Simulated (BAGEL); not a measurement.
**GeCl4 (germanium tetrachloride) at RI-MP2/cc-pVDZ (density fitting with cc-pvqz-jkfit)**

What is the energy change on altering one bond length of GeCl4 (germanium tetrachloride) at RI-MP2/cc-pVDZ (density fitting with cc-pvqz-jkfit)? 

Program for the calculation: BAGEL 1.2.2.

6 further runs of the same task are left out: 3 that didn't finish, 3 set aside as unsound or not needed. Runs told in other sessions of the task aren't counted.

### Step 1. Starting point

The species is GeCl4 (5 atoms), meant as a singlet with charge 0. SMILES: `[Cl][Ge]([Cl])([Cl])[Cl]`. The shape is that of a PBE0-D4/def2-TZVP optimisation.

Bond lengths: Cl1–Ge2 2.116 Å, Ge2–Cl3 2.116 Å, Ge2–Cl4 2.116 Å, Ge2–Cl5 2.116 Å. Angles: Cl1–Ge2–Cl3 109.5°, Cl1–Ge2–Cl4 109.5°, Cl1–Ge2–Cl5 109.5°, Cl3–Ge2–Cl4 109.5°, Cl3–Ge2–Cl5 109.5°, Cl4–Ge2–Cl5 109.5°.

### Step 2. A single-point energy at RI-MP2/cc-pVDZ (density fitting with cc-pvqz-jkfit)

The input, input.json:

```json
{ "bagel" : [

{
  "title" : "molecule",
  "basis" : "cc-pvdz.json",
  "df_basis" : "cc-pvqz-jkfit",
  "angstrom" : true,
  "geometry" : [
    { "atom" : "Cl", "xyz" : [   -0.989190,   -0.081580,    1.868640 ] },
    { "atom" : "Ge", "xyz" : [    0.000090,   -0.000040,    0.000100 ] },
    { "atom" : "Cl", "xyz" : [    1.631480,   -1.347370,    0.005960 ] },
    { "atom" : "Cl", "xyz" : [   -1.351400,   -0.535660,   -1.537220 ] },
    { "atom" : "Cl", "xyz" : [    0.709020,    1.964660,   -0.337480 ] }
  ]
},
{
  "title" : "hf"
},
{
  "title" : "mp2",
  "ncore" : 29
}

]}
```

The basis set cc-pVDZ is read from a file made from the Basis Set Exchange's data (not shown).

Run with:

```console
$ BAGEL_NUM_THREADS=1 BAGEL input.json > input.out
```

The program printed:

```text
* using 1 threads per process

  ===============================================================
  ===============================================================

  *** Geometry ***

  { "atom" : "Cl", "xyz" : [     -1.869298,     -0.154164,      3.531218 ] },
  { "atom" : "Ge", "xyz" : [      0.000170,     -0.000076,      0.000189 ] },
  { "atom" : "Cl", "xyz" : [      3.083050,     -2.546160,      0.011263 ] },
  { "atom" : "Cl", "xyz" : [     -2.553776,     -1.012251,     -2.904925 ] },
  { "atom" : "Cl", "xyz" : [      1.339854,      3.712669,     -0.637745 ] },

  Number of auxiliary basis functions:      810

  Since a DF basis is specified, we compute 2- and 3-index integrals:
    o Being stored without compression. Storage requirement is 0.064 GB

  Number of basis functions:       99
  Number of electrons      :      100

    * METHOD: MOLECULE                             0.80

  *** RHF ***

  === Nuclear Repulsion ===
   809.8010382170

      * DIIS with orbital gradients will be used.

  === RHF iteration (cc-pvdz.json) ===
      0      -3913.39177698          0.00983745           0.46
      1      -3913.48436639          0.00639678           0.45
      2      -3913.52600866          0.00057971           0.44
      3      -3913.52671769          0.00013543           0.45
      4      -3913.52676844          0.00002599           0.45
      5      -3913.52677014          0.00000562           0.46
      6      -3913.52677021          0.00000111           0.44
      7      -3913.52677021          0.00000035           0.46
      8      -3913.52677021          0.00000008           0.43
      9      -3913.52677021          0.00000001           0.44
    * SCF iteration converged.

    * Permanent dipole moment:
           (   -0.000305,     0.000078,    -0.000308) a.u.

    * METHOD: HF                                   5.11

  *** RHF ***

  === Nuclear Repulsion ===
   809.8010382170

      * DIIS with orbital gradients will be used.

  === RHF iteration (cc-pvdz.json) ===
      0      -3913.52677021          0.00000000           0.43
    * SCF iteration converged.

    * Permanent dipole moment:
           (   -0.000305,     0.000078,    -0.000308) a.u.

  === DF-MP2 calculation ===

    * freezing 29 orbitals
    * 3-index integral transformation done
    * assembly done

      MP2 correlation energy:   -0.6363263234      0.15

      MP2 total energy:       -3914.1630965358

    * METHOD: MP2                                  1.03

  ===============================================================
```

Wall time 7.2 s (1 thread of Arm Neoverse V1, shared host); peak memory 0.27 GiB.

### Step 3. The distorted shape

The input, input.json:

```json
{ "bagel": [

{
  "title": "molecule",
  "basis": "cc-pvdz.json",
  "df_basis": "cc-pvqz-jkfit",
  "angstrom": true,
  "geometry": [
    { "atom": "Cl", "xyz": [      -1.804919,       0.592113,       1.865710 ] },
    { "atom": "Ge", "xyz": [      -0.815639,       0.673653,      -0.002830 ] },
    { "atom": "Cl", "xyz": [       1.631480,      -1.347370,       0.005960 ] },
    { "atom": "Cl", "xyz": [      -2.167129,       0.138033,      -1.540150 ] },
    { "atom": "Cl", "xyz": [      -0.106709,       2.638353,      -0.340410 ] }
  ]
},

{ "title": "hf" },

{ "title": "mp2", "ncore": 29 }

]}
```

The basis set cc-pVDZ is read from a file made from the Basis Set Exchange's data (not shown).

Run with:

```console
$ BAGEL_NUM_THREADS=1 BAGEL input.json > input.out
```

The program printed:

```text
* using 1 threads per process

  ===============================================================
  ===============================================================

  *** Geometry ***

  { "atom" : "Cl", "xyz" : [     -3.410803,      1.118931,      3.525681 ] },
  { "atom" : "Ge", "xyz" : [     -1.541334,      1.273020,     -0.005348 ] },
  { "atom" : "Cl", "xyz" : [      3.083050,     -2.546160,      0.011263 ] },
  { "atom" : "Cl", "xyz" : [     -4.095280,      0.260845,     -2.910462 ] },
  { "atom" : "Cl", "xyz" : [     -0.201651,      4.985765,     -0.643282 ] },

  Number of auxiliary basis functions:      810

  Since a DF basis is specified, we compute 2- and 3-index integrals:
    o Being stored without compression. Storage requirement is 0.064 GB

  Number of basis functions:       99
  Number of electrons      :      100

    * METHOD: MOLECULE                             0.81

  *** RHF ***

  === Nuclear Repulsion ===
   736.8437139308

      * DIIS with orbital gradients will be used.

  === RHF iteration (cc-pvdz.json) ===
      0      -3913.19072149          0.01139806           0.47
      1      -3913.29231952          0.00954179           0.46
      2      -3913.40928579          0.00078182           0.46
      3      -3913.41083658          0.00025181           0.47
      4      -3913.41107099          0.00008131           0.45
      5      -3913.41109492          0.00002260           0.47
      6      -3913.41109745          0.00000929           0.47
      7      -3913.41109790          0.00000210           0.47
      8      -3913.41109793          0.00000077           0.46
      9      -3913.41109793          0.00000026           0.47
     10      -3913.41109793          0.00000004           0.47
     11      -3913.41109793          0.00000002           0.48
     12      -3913.41109793          0.00000001           0.47
    * SCF iteration converged.

    * Permanent dipole moment:
           (    1.559839,    -1.288386,     0.005399) a.u.

    * METHOD: HF                                   6.70

  *** RHF ***

  === Nuclear Repulsion ===
   736.8437139308

      * DIIS with orbital gradients will be used.

  === RHF iteration (cc-pvdz.json) ===
      0      -3913.41109793          0.00000000           0.47
    * SCF iteration converged.

    * Permanent dipole moment:
           (    1.559837,    -1.288384,     0.005399) a.u.

  === DF-MP2 calculation ===

    * freezing 29 orbitals
    * 3-index integral transformation done
    * assembly done

      MP2 correlation energy:   -0.6470266784      0.16

      MP2 total energy:       -3914.0581246079

    * METHOD: MP2                                  1.12

  ===============================================================
```

Run time: 9 s. Hardware: 1 thread of Arm Neoverse V1, shared host; peak memory 0.27 GiB.

### Step 4. Summary of results

At RI-MP2/cc-pVDZ (density fitting with cc-pvqz-jkfit), 29 core orbitals frozen:

| quantity | value |
| --- | --- |
| first shape: total energy | -3914.16310 Eh |
| first shape: correlation energy (29 core orbitals frozen) | -636.3 mEh |
| distorted shape: total energy | -3914.05812 Eh |
| distorted shape: correlation energy (29 core orbitals frozen) | -647.0 mEh |
| energy change with the Ge2–Cl3 bond stretched from 2.116 to 3.174 Å | 2.856 eV |

**Reading.** With the Ge2–Cl3 bond stretched from 2.116 to 3.174 Å the energy rises by 2.86 eV (276 kJ/mol). The first shape isn't relaxed at this level, so the change isn't measured from a minimum. A restricted reference can't describe the breaking bond well at this length.
